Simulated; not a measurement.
# Ga2SiS: one candidate of a structure search

The task: take a trial cell of Ga2SiS to zero force and stress.

Computed with an electronic-structure code (DFT PBE, scalar-relativistic, plane waves, PAW, unless a step's input says otherwise).

**1. The system as given**

It takes space group P4/mmm (No. 123, tetragonal). Conventional cell: a = 3.975 Å, b = 3.975 Å, c = 3.889 Å, α = 90.00°, β = 90.00°, γ = 90.00°. Ga (site symmetry mmm) has 4 Si at 2.78 Å and 4 S at 2.78 Å and 4 Ga at 2.81 Å as nearest neighbours. Si (site symmetry 4/mmm) is surrounded by 8 Ga at 2.78 Å and 4 S at 2.81 Å. Around S (site symmetry 4/mmm) lie 8 Ga at 2.78 Å and 4 Si at 2.81 Å.

As a file:

```cif
data_structure
_symmetry_space_group_name_H-M 'P 1'
_symmetry_Int_Tables_number 1
_cell_length_a 3.9750
_cell_length_b 3.9750
_cell_length_c 3.8888
_cell_angle_alpha 90.000
_cell_angle_beta 90.000
_cell_angle_gamma 90.000
_cell_volume 61.45
loop_
_atom_site_label
_atom_site_type_symbol
_atom_site_fract_x
_atom_site_fract_y
_atom_site_fract_z
_atom_site_occupancy
Ga1 Ga 0.00000 0.50000 0.50000 1
Ga2 Ga 0.50000 0.00000 0.50000 1
Si1 Si 0.50000 0.50000 0.00000 1
S1 S 0.00000 0.00000 0.00000 1
```

A structure generator made this guess: species swapped into a database cell of TiAgHg2 (P4/mmm, No. 123), with Si on the Ti sites, S on the Ag sites and Ga on the Hg sites. Its size is a rough estimate.

**2. Probe: one point on a coarse mesh**

Input file input.yaml:

```yaml
crystal:
  lattice:
    - [3.97502134, 0.0, 0.0]
    - [0.0, 3.97502134, 0.0]
    - [0.0, 0.0, 3.88881591]
  atoms:
    - { symbol: Ga, position: [0.0, 0.5, 0.5] }
    - { symbol: Ga, position: [0.5, 0.0, 0.5] }
    - { symbol: Si, position: [0.5, 0.5, 0.0] }
    - { symbol: S, position: [0.0, 0.0, 0.0] }
basis:
  ecutwfc: 420
kpoints:
  mp_grid: { grid: [4, 4, 4] }
hamiltonian:
  xc: pbe
scf:
  occupations: { method: gaussian, width: 0.1 }
  lower_state_search: "off"
output:
  forces: true
  stress: true
  eigenvalues: true
```

Started as:

```bash
> dft run input.yaml --threads 1 --pin off --max-ram 2048MiB --backend cpu --events-out ev --progress --plain --runs-dir out
```

The log of the run (excerpt; [...] marks lines left out):

```text
[...]
SCF converged after 6 iterations
Free energy (F): -9102.156217 eV
[...]
E sigma→0 (E₀):  -9102.146920 eV
Entropy (-TS):   -0.018594 eV (-4.648 meV/atom)
Fermi energy:    11.377486 eV
[...]
--- Forces (eV/Å), atoms counted from 1 ---
  atom   1  Ga     0.00000000    -0.00000000     0.00000000
  atom   2  Ga     0.00000000     0.00000000     0.00000000
  atom   3  Si    -0.00000000     0.00000000     0.00000000
  atom   4  S      0.00000000     0.00000000     0.00000000
[...]
--- Stress (GPa, compression-positive) ---
       14.618829       0.000000       0.000000
        0.000000      14.618829       0.000000
        0.000000       0.000000      14.595461
  P = ⅓ Tr σ = 14.6110 GPa (146.110 kbar)
--- Band table (eV; the first three rows and the last of 18) ---
  k-point 0: bands = ["-4.1223", "-3.7161", "-3.6655", "-3.5368", "-3.5368", "-3.4775", "-3.4105", "-3.3859", "-3.3859", "-3.2947", "-3.1877", "3.1585", "5.8880", "5.8880", "6.2266", "8.4178", "8.7524", "12.1677", "12.8284", "12.8284", "16.0246", "16.0246"]
[...]
```

It took 0.9 s on 1 thread of AMD EPYC 9R45 (Zen 5), shared host; peak memory 0.38 GiB.

The probe gives pressure 14.6 GPa, largest force 0.00 eV/Å, gap on this mesh none (metal). A guess like this is first relaxed loosely on the coarse mesh.

**3. Rough relaxation on the coarse mesh**

input.yaml, as its differences from that of step 2:

```diff
@@ -23 +23,6 @@
   eigenvalues: true
+relax:
+  adjacent_minimum: "off"
+  f_tol: 0.04
+  max_steps: 70
+  cell: { stress_tol: 0.4 }
```

Started as:

```bash
> dft run input.yaml --threads 1 --pin off --max-ram 2048MiB --backend cpu --events-out ev --progress --plain --runs-dir out
```

The log of the run:

```text
Warning: RAYON_NUM_THREADS=1 ignored (pool sized by the plan → 1); use --threads N
Engine: dft, x86_64-unknown-linux-gnu
Pseudopotentials: kind: paw
Pseudopotential: Ga, paw, valence charge 13, recommended cutoff 420 eV (normal), Ga.paw
Pseudopotential: Si, paw, valence charge 4, recommended cutoff 420 eV (normal), Si.paw
Pseudopotential: S, paw, valence charge 6, recommended cutoff 420 eV (normal), S.paw
Functional definition: PBE
  parameter kappa = 0.804
  parameter beta = 0.06672455060314922
  exchange = pbe_x(kappa = kappa, mu = beta*pi^2/3)
  correlation = pbe_c(beta = beta)
Crystal: 4 atoms, lattice volume = 61.446 Å³
Basis set: ecut = 420 eV, 1213 PW (Γ), exchange–correlation on 54×54×54 points (8 copies of the dense FFT grid, shifted against one another)
Bands: 22, of which v1, the nominal top of the filled ones, is band 18 counted from 1 (17 counted from 0)
Symmetry: 16 space group operations
Space group: P4/mmm (ITA 123), of the structure as read, at distance tolerance 3.9e-5 Å
k-points: 18 of 64
Non-local potential: Ga, projectors of the file, l = 0: 2, l = 1: 2, l = 2: 3, l = 3: 1
Non-local potential: Si, projectors of the file, l = 0: 2, l = 1: 2, l = 2: 2
Non-local potential: S, projectors of the file, l = 0: 2, l = 1: 2, l = 2: 2
PAW form: soft (Blöchl's): semilocal exchange-correlation on the pseudo side does not see the compensation charge
PAW one-centre angular grid: Ga, 590 points (default); XC on 64 Gauss nodes
PAW one-centre angular grid: Si, 110 points (default); XC on 64 Gauss nodes
PAW one-centre angular grid: S, 110 points (default); XC on 64 Gauss nodes
Initial density: superposition of atomic densities (neutral atoms: chi_scale 0, normalization atom), corrected by the library's trained network
Initial wavefunctions: pseudopotential atomic-orbital guess
Functional: x = pbe(κ = 0.804, μ = 0.2195149727645171), c = pbe(β = 0.06672455060314922)
SCF iter   1: F=—  HF=-9102.158645 eV  |F-HF|=—  |Δ(HF+E_count)|=         —  Δρ=3.69e-3  dr2=8.04e-3  ethr=1.77e-3  ⟨swp⟩=5.6  Hψ=1761  notcnv=0
preconditioner: auto → Kerker (q_TF=auto, 2.496 Å⁻¹)  [metal: Δε(μ)=0.017 eV  Ē_g=13.302 eV  σ=0.100 eV  W_gap=0.10  n_scr=18 (ndim 8)  ℏωp=28.4 eV  f_vac=0.000  D(μ)=3.57/eV (n_scr^D=32)]
SCF iter   2: F=—  HF=-9102.156478 eV  |F-HF|=—  |Δ(HF+E_count)|=   2.17e-3  Δρ=2.16e-3  dr2=2.41e-3  ethr=2.23e-5  ⟨swp⟩=1.6  Hψ=670  notcnv=0
SCF iter   3: F=—  HF=-9102.156332 eV  |F-HF|=—  |Δ(HF+E_count)|=   1.46e-4  Δρ=6.50e-4  dr2=2.84e-4  ethr=6.70e-6  ⟨swp⟩=2.1  Hψ=690  notcnv=0
SCF iter   4: F=—  HF=-9102.156124 eV  |F-HF|=—  |Δ(HF+E_count)|=   2.08e-4  Δρ=2.43e-4  dr2=4.25e-5  ethr=7.90e-7  ⟨swp⟩=2.1  Hψ=652  notcnv=0
SCF iter   5: F=—  HF=-9102.156217 eV  |F-HF|=—  |Δ(HF+E_count)|=   9.25e-5  Δρ=8.99e-5  dr2=4.20e-6  ethr=1.18e-7  ⟨swp⟩=2.0  Hψ=457  notcnv=0
SCF iter   6: F=-9102.156217 eV  HF=-9102.156217 eV  |F-HF|=6.74e-9  |Δ(HF+E_count)|=   6.48e-7  Δρ=1.29e-5  dr2=9.36e-8  ethr=2.78e-10  ⟨swp⟩=3.9  Hψ=1707  notcnv=0
SCF 1 converged in 6 iterations: F = -9102.156217 eV  dr2 = 9.36e-8
relax step   1: F+E_penalty+E_count = -9102.15621724 eV  Δ(F+E_penalty+E_count) = +0.000e0 eV  max|allowed force component| = 1.435e-29 eV/Å  Δτ_max = 0.0000 Å  P = +14.611 GPa  Ω = 61.446 Å³  (6 SCF iters, dr2 threshold 1.00e-7 eV, accepted)
Crystal: 4 atoms, lattice volume = 70.703 Å³
Basis set: ecut = 420 eV, 1357 PW (Γ), exchange–correlation on 54×54×54 points (8 copies of the dense FFT grid, shifted against one another)
Initial density: handed on by an earlier stage of this run
Initial wavefunctions: those handed on with the density
iter 1 solved again at ethr=3.35e-4 eV; its pass at ethr=3.10e-3 eV (dr2=1.21e-1 eV) is discarded
SCF iter   1: F=—  HF=-9102.655603 eV  |F-HF|=—  |Δ(HF+E_count)|=         —  Δρ=7.81e-3  dr2=1.21e-1  ethr=3.35e-4  ⟨swp⟩=1.0  Hψ=2639  notcnv=0
preconditioner: auto → Resta (q_TF=auto, 2.438 Å⁻¹)  ε∞=5.3  [insulator: Δε(μ)=0.136 eV  Ē_g=12.836 eV  σ=0.100 eV  W_gap=0.52  n_scr=18 (ndim 8)  ℏωp=26.5 eV  f_vac=0.000  D(μ)=2.39/eV (n_scr^D=18)  ε∞_Penn≈5.3]
SCF iter   2: F=—  HF=-9102.626990 eV  |F-HF|=—  |Δ(HF+E_count)|=   2.86e-2  Δρ=3.01e-3  dr2=1.43e-2  ethr=3.35e-4  ⟨swp⟩=2.0  Hψ=472  notcnv=0
preconditioner: auto → Kerker (q_TF=auto, 2.438 Å⁻¹)  [metal: Δε(μ)=0.097 eV  Ē_g=12.815 eV  σ=0.100 eV  W_gap=0.43  n_scr=18 (ndim 8)  ℏωp=26.5 eV  f_vac=0.000  D(μ)=2.49/eV (n_scr^D=18)]
SCF iter   3: F=—  HF=-9102.623903 eV  |F-HF|=—  |Δ(HF+E_count)|=   3.09e-3  Δρ=1.36e-3  dr2=2.08e-3  ethr=3.97e-5  ⟨swp⟩=1.9  Hψ=511  notcnv=0
SCF iter   4: F=—  HF=-9102.623393 eV  |F-HF|=—  |Δ(HF+E_count)|=   5.10e-4  Δρ=2.60e-4  dr2=9.63e-5  ethr=5.78e-6  ⟨swp⟩=2.0  Hψ=548  notcnv=0
SCF iter   5: F=—  HF=-9102.623357 eV  |F-HF|=—  |Δ(HF+E_count)|=   3.61e-5  Δρ=1.02e-4  dr2=6.32e-6  ethr=2.67e-7  ⟨swp⟩=2.0  Hψ=724  notcnv=0
SCF iter   6: F=—  HF=-9102.623355 eV  |F-HF|=—  |Δ(HF+E_count)|=   2.15e-6  Δρ=5.63e-5  dr2=2.10e-6  ethr=1.76e-8  ⟨swp⟩=2.0  Hψ=717  notcnv=0
SCF iter   7: F=-9102.623354 eV  HF=-9102.623354 eV  |F-HF|=5.97e-8  |Δ(HF+E_count)|=   7.49e-7  Δρ=1.29e-5  dr2=1.62e-7  ethr=1.11e-9  ⟨swp⟩=4.3  Hψ=2165  notcnv=0
SCF 2 converged in 7 iterations: F = -9102.623354 eV  dr2 = 1.62e-7
relax step   2: F+E_penalty+E_count = -9102.62335427 eV  Δ(F+E_penalty+E_count) = -4.671e-1 eV  max|allowed force component| = 7.100e-30 eV/Å  Δτ_max = 0.0000 Å  P = +2.831 GPa  Ω = 70.703 Å³  energy of the carried Pulay correction = -2.327e-3 eV  (7 SCF iters, dr2 threshold 4.00e-7 eV, accepted)
Crystal: 4 atoms, lattice volume = 73.704 Å³
Basis set: ecut = 420 eV, 1383 PW (Γ), exchange–correlation on 54×54×54 points (8 copies of the dense FFT grid, shifted against one another)
iter 1 solved again at ethr=1.66e-5 eV; its pass at ethr=3.10e-3 eV (dr2=5.99e-3 eV) is discarded
SCF iter   1: F=—  HF=-9102.678806 eV  |F-HF|=—  |Δ(HF+E_count)|=         —  Δρ=2.02e-3  dr2=5.89e-3  ethr=1.66e-5  ⟨swp⟩=1.9  Hψ=2585  notcnv=0
preconditioner: auto → Resta (q_TF=auto, 2.421 Å⁻¹)  ε∞=5.2  [insulator: Δε(μ)=0.170 eV  Ē_g=12.695 eV  σ=0.100 eV  W_gap=0.51  n_scr=18 (ndim 8)  ℏωp=26.0 eV  f_vac=0.000  D(μ)=2.17/eV (n_scr^D=18)  ε∞_Penn≈5.2]
SCF iter   2: F=—  HF=-9102.677587 eV  |F-HF|=—  |Δ(HF+E_count)|=   1.22e-3  Δρ=9.61e-4  dr2=8.45e-4  ethr=1.64e-5  ⟨swp⟩=1.8  Hψ=448  notcnv=0
SCF iter   3: F=—  HF=-9102.677439 eV  |F-HF|=—  |Δ(HF+E_count)|=   1.48e-4  Δρ=3.54e-4  dr2=1.12e-4  ethr=2.35e-6  ⟨swp⟩=2.1  Hψ=528  notcnv=0
SCF iter   4: F=—  HF=-9102.677384 eV  |F-HF|=—  |Δ(HF+E_count)|=   5.45e-5  Δρ=7.83e-5  dr2=4.14e-6  ethr=3.12e-7  ⟨swp⟩=2.1  Hψ=719  notcnv=0
SCF iter   5: F=—  HF=-9102.677382 eV  |F-HF|=—  |Δ(HF+E_count)|=   2.37e-6  Δρ=3.65e-5  dr2=7.49e-7  ethr=1.11e-9  ⟨swp⟩=8.1  Hψ=2287  notcnv=0
SCF iter   6: F=-9102.677381 eV  HF=-9102.677381 eV  |F-HF|=2.73e-8  |Δ(HF+E_count)|=   1.98e-7  Δρ=1.22e-5  dr2=8.85e-8  ethr=1.11e-9  ⟨swp⟩=4.9  Hψ=1567  notcnv=0
SCF 3 converged in 6 iterations: F = -9102.677381 eV  dr2 = 8.85e-8
relax step   3: F+E_penalty+E_count = -9102.67738149 eV  Δ(F+E_penalty+E_count) = -5.403e-2 eV  max|allowed force component| = 1.854e-29 eV/Å  Δτ_max = 0.0000 Å  P = +0.466 GPa  Ω = 73.704 Å³  energy of the carried Pulay correction = -3.026e-3 eV  (6 SCF iters, dr2 threshold 4.00e-7 eV, accepted)
[... from here on, the SCF cycles and remarks between the steps are left out ...]
relax step   4: F+E_penalty+E_count = -9102.69960457 eV  Δ(F+E_penalty+E_count) = -2.222e-2 eV  max|allowed force component| = 1.834e-28 eV/Å  Δτ_max = 0.0000 Å  P = -0.377 GPa  Ω = 75.270 Å³  energy of the carried Pulay correction = -3.390e-3 eV  (5 SCF iters, dr2 threshold 4.00e-7 eV, accepted)
relax step   5: F+E_penalty+E_count = -9102.70877560 eV  Δ(F+E_penalty+E_count) = -9.171e-3 eV  max|allowed force component| = 1.923e-29 eV/Å  Δτ_max = 0.0000 Å  P = -0.330 GPa  Ω = 75.092 Å³  energy of the carried Pulay correction = -3.361e-3 eV  (6 SCF iters, dr2 threshold 4.00e-7 eV, accepted)
relax step   6: F+E_penalty+E_count = -9102.73809252 eV  Δ(F+E_penalty+E_count) = -2.932e-2 eV  max|allowed force component| = 1.496e-28 eV/Å  Δτ_max = 0.0000 Å  P = -0.355 GPa  Ω = 74.198 Å³  energy of the carried Pulay correction = -3.192e-3 eV  (7 SCF iters, dr2 threshold 4.00e-7 eV, accepted)
relax step   7: F+E_penalty+E_count = -9102.74049921 eV  Δ(F+E_penalty+E_count) = -2.407e-3 eV  max|allowed force component| = 7.470e-30 eV/Å  Δτ_max = 0.0000 Å  P = -0.034 GPa  Ω = 72.879 Å³  energy of the carried Pulay correction = -2.915e-3 eV  (7 SCF iters, dr2 threshold 4.00e-7 eV, accepted)
relax step   8: F+E_penalty+E_count = -9102.78317958 eV  Δ(F+E_penalty+E_count) = -4.268e-2 eV  max|allowed force component| = 5.522e-30 eV/Å  Δτ_max = 0.0000 Å  P = +0.825 GPa  Ω = 72.879 Å³  stress off target by 2.12e0 GPa  SCF on the basis re-selected at this cell (its energy is not comparable with the rows above)  (7 SCF iters)
relax step   9: F+E_penalty+E_count = -9102.84058797 eV  Δ(F+E_penalty+E_count) = -5.741e-2 eV  max|allowed force component| = 7.063e-30 eV/Å  Δτ_max = 0.0000 Å  P = +0.878 GPa  Ω = 72.870 Å³  energy of the carried Pulay correction = +3.587e-6 eV  (6 SCF iters, dr2 threshold 4.00e-7 eV, accepted)
relax step  10: F+E_penalty+E_count = -9102.89312582 eV  Δ(F+E_penalty+E_count) = -5.254e-2 eV  max|allowed force component| = 7.100e-30 eV/Å  Δτ_max = 0.0000 Å  P = +1.567 GPa  Ω = 72.324 Å³  energy of the carried Pulay correction = +1.037e-4 eV  (7 SCF iters, dr2 threshold 4.00e-7 eV, accepted)
relax step  11: F+E_penalty+E_count = -9102.89745143 eV  Δ(F+E_penalty+E_count) = -4.326e-3 eV  max|allowed force component| = 1.157e-29 eV/Å  Δτ_max = 0.0000 Å  P = -1.056 GPa  Ω = 76.203 Å³  energy of the carried Pulay correction = -7.256e-4 eV  (7 SCF iters, dr2 threshold 4.00e-7 eV, accepted)
relax step  12: F+E_penalty+E_count = -9102.90440640 eV  Δ(F+E_penalty+E_count) = -6.955e-3 eV  max|allowed force component| = 2.391e-30 eV/Å  Δτ_max = 0.0000 Å  P = -0.038 GPa  Ω = 74.567 Å³  energy of the carried Pulay correction = -3.366e-4 eV  (6 SCF iters, dr2 threshold 4.00e-7 eV, accepted)
Basis set: ecut = 420 eV, 1465 PW (Γ), exchange–correlation on 54×54×72 points (8 copies of the dense FFT grid, shifted against one another)
iter 1 solved again at ethr=8.51e-8 eV; its pass at ethr=3.10e-3 eV (dr2=3.06e-5 eV) is discarded
SCF iter   1: F=—  HF=-9102.901299 eV  |F-HF|=—  |Δ(HF+E_count)|=         —  Δρ=1.03e-3  dr2=1.93e-5  ethr=8.51e-8  ⟨swp⟩=2.9  Hψ=2714  notcnv=0
preconditioner: auto → Resta (q_TF=auto, 2.416 Å⁻¹)  ε∞=5.1  [insulator: Δε(μ)=0.132 eV  Ē_g=12.819 eV  σ=0.100 eV  W_gap=0.59  n_scr=20 (ndim 8)  ℏωp=25.8 eV  f_vac=0.000  D(μ)=0.94/eV (n_scr^D=2)  ε∞_Penn≈5.1]
SCF iter   2: F=—  HF=-9102.904573 eV  |F-HF|=—  |Δ(HF+E_count)|=   3.27e-3  Δρ=5.22e-4  dr2=5.35e-6  ethr=5.36e-8  ⟨swp⟩=2.9  Hψ=752  notcnv=0
SCF iter   3: F=—  HF=-9102.905690 eV  |F-HF|=—  |Δ(HF+E_count)|=   1.12e-3  Δρ=6.27e-5  dr2=2.26e-7  ethr=1.48e-8  ⟨swp⟩=2.0  Hψ=714  notcnv=0
SCF iter   4: F=—  HF=-9102.905707 eV  |F-HF|=—  |Δ(HF+E_count)|=   1.68e-5  Δρ=4.43e-6  dr2=1.62e-8  ethr=6.28e-10  ⟨swp⟩=2.0  Hψ=719  notcnv=0
SCF iter   5: F=-9102.905707 eV  HF=-9102.905707 eV  |F-HF|=1.61e-9  |Δ(HF+E_count)|=  9.73e-10  Δρ=1.73e-6  dr2=1.67e-9  ethr=7.11e-12  ⟨swp⟩=4.6  Hψ=1438  notcnv=0
SCF 13 converged in 5 iterations: F = -9102.905707 eV  dr2 = 1.67e-9
relax step  13: F+E_penalty+E_count = -9102.90570657 eV  Δ(F+E_penalty+E_count) = -1.300e-3 eV  max|allowed force component| = 4.437e-30 eV/Å  Δτ_max = 0.0000 Å  P = -0.011 GPa  Ω = 74.567 Å³  stress off target by 5.22e-2 GPa  SCF on the basis re-selected at this cell (its energy is not comparable with the rows above)  (5 SCF iters)
basis re-selected at this cell: Δ(F+E_penalty+E_count) = -1.300e-3 eV, ΔP = +0.027 GPa vs the last step (what re-selecting the basis moved, of the pressure what is left beyond the Pulay correction that the steps carried, after the strain that the cell walked since its last selection, with what the two solves' SCF thresholds leave and, on support functions, any second-order correction that the steps lacked; it is no measure of the basis error at this ecutwfc). The dense FFT grid was sized anew with the basis: this SCF ran on 27×27×36 points, the steps before it on 27×27×32, so part of this shift can come from that change (see relax.cell in the input reference). This SCF's stress stands 5.22e-2 GPa from its target on what of the cell is left free (relax.cell.stress_tol is 4.00e-1 GPa) and its largest allowed force component is 4.44e-30 eV/Å (relax.f_tol is 4.00e-2 eV/Å): within both
SCF converged after 5 iterations
Free energy (F): -9102.905707 eV
Harris-Foulkes:  -9102.905707 eV  (|F-HF|=1.61e-9)
Internal energy: -9102.901001 eV  (E = F + TS)
E sigma→0 (E₀):  -9102.903354 eV
Entropy (-TS):   -0.004706 eV (-1.176 meV/atom)
Fermi energy:    8.921947 eV
--- Per-component energies (eV) ---
  E_band       = -71.578246
  E_kinetic    = 371.231059
  E_local      = -4372.282306  (includes V_loc(G=0)·N_el)
  E_nonlocal   = 898.248001
  E_hartree    = 2047.251307
  E_xc         = -290.297991
  E_vxc        = -249.154384  (∫ρ·V_xc dr)
  E_paw        = -5080.846555  (= ΣΔE_a)
  E_vpaw       = -814.123867  (= ΣTr[D̂ρ^β])
  E_aug_tail   = -0.000199  (compensation charges beyond the density's cutoff)
  E_ewald      = -2676.204316
  E_smearing   = -0.004706  (= −TS)
  E_closure    = -0.000000  (closes the sum)
  Σ components = -9102.905707   (vs F -9102.905707, Δ=0.00e0)
--- Forces (eV/Å), atoms counted from 1 ---
  atom   1  Ga    -0.00000000    -0.00000000     0.00000000
  atom   2  Ga     0.00000000     0.00000000     0.00000000
  atom   3  Si     0.00000000    -0.00000000     0.00000000
  atom   4  S     -0.00000000    -0.00000000     0.00000000
  max |Σ_I F_I| component: 2.96e-30 eV/Å
--- Stress (GPa, compression-positive) ---
        0.010120       0.000000       0.000000
        0.000000       0.010120       0.000000
        0.000000       0.000000      -0.052151
  P = ⅓ Tr σ = -0.0106 GPa (-0.106 kbar)
--- Band table (eV; the first three rows and the last of 18) ---
  k-point 0: bands = ["-6.5404", "-6.4208", "-6.3970", "-6.2748", "-6.2748", "-6.0937", "-6.0937", "-6.0904", "-5.9765", "-5.8270", "-5.5042", "0.0415", "3.1270", "3.9397", "4.8155", "4.8155", "8.6141", "9.5209", "9.8242", "9.8242", "13.7160", "13.7160"]
  k-point 1: bands = ["-6.5404", "-6.4122", "-6.3941", "-6.2759", "-6.2759", "-6.0938", "-6.0938", "-6.0894", "-5.9764", "-5.8270", "-5.4201", "-0.6280", "3.1579", "4.9282", "4.9282", "5.2624", "8.8879", "9.2862", "9.3297", "9.3297", "11.8473", "12.8278"]
  k-point 2: bands = ["-6.5403", "-6.4064", "-6.3893", "-6.2769", "-6.2769", "-6.0939", "-6.0939", "-6.0884", "-5.9764", "-5.8270", "-5.3246", "-1.1427", "3.1842", "5.0550", "5.0550", "6.8682", "8.8910", "8.8910", "9.3679", "9.5779", "10.1368", "10.7137"]
  k-point 17: bands = ["-6.4170", "-6.4170", "-6.3485", "-6.3359", "-6.1317", "-6.1317", "-6.0802", "-6.0700", "-6.0373", "-6.0373", "-3.9175", "2.1385", "2.5323", "2.5323", "3.9657", "3.9830", "3.9830", "4.5359", "9.3006", "12.3482", "12.7104", "12.7104"]
--- Relaxed structure (11 steps of the walk, 11 accepted, 2 SCFs on fresh bases) ---
  F+E_penalty+E_count = -9102.90570657 eV   max|allowed force component| = 4.437e-30 eV/Å   (the final SCF, on the basis selected at the relaxed cell)
  cell:  # Å, volume = 74.5674 Å³
    - [3.7814874962256013, -1.7460513894319e-33, 0.0]
    - [-9.700285496843889e-34, 3.7814874962256013, 0.0]
    - [0.0, 0.0, 5.214629824012698]
  atoms:
    - { symbol: Ga, position: [9.41100160749539e-35, 0.5, 0.49999999999999994] }
    - { symbol: Ga, position: [0.5, 2.1007967389280772e-35, 0.49999999999999994] }
    - { symbol: Si, position: [0.5, 0.5, 0.0] }
    - { symbol: S, position: [-1.5722854872653182e-34, 2.1765011259164802e-35, 0.0] }
```

Wall time 12 s (1 thread of AMD EPYC 9R45 (Zen 5), shared host); peak memory 0.41 GiB.

Step by step:

```
step  E - E(step 1) (eV/cell)  largest force component (eV/Å)  pressure (GPa)  volume (Å³)
   1                   0.0000                          0.0000           14.61        61.45
   2                  -0.4671                          0.0000            2.83        70.70
   3                  -0.5212                          0.0000            0.47        73.70
   4                  -0.5434                          0.0000           -0.38        75.27
   5                  -0.5526                          0.0000           -0.33        75.09
   6                  -0.5819                          0.0000           -0.35        74.20
   7                  -0.5843                          0.0000           -0.03        72.88
   8                  -0.6270                          0.0000            0.83        72.88
   9                  -0.6844                          0.0000            0.88        72.87
  10                  -0.7369                          0.0000            1.57        72.32
  11                  -0.7412                          0.0000           -1.06        76.20
  12                  -0.7482                          0.0000           -0.04        74.57
  13                  -0.7495                          0.0000           -0.01        74.57
```

Step 1 is the start. Steps 8, 13 each repeat the geometry before them on a plane-wave basis chosen anew, so the energy can jump there without any move.

|  | before | after | change |
| --- | --- | --- | --- |
| a (Å) | 3.975 | 3.781 | -4.9 % |
| b (Å) | 3.975 | 3.781 | -4.9 % |
| c (Å) | 3.889 | 5.215 | +34.1 % |
| volume (Å³/atom) | 15.36 | 18.64 | +21.4 % |
| shortest distance (Å) | 2.780 | 2.674 | -3.8 % |
| space group (0.01 Å) | P4/mmm | P4/mmm | same |


The run keeps the 16 symmetry operations of the start, so it could not have lowered the symmetry.

[end of part 1 of 2]
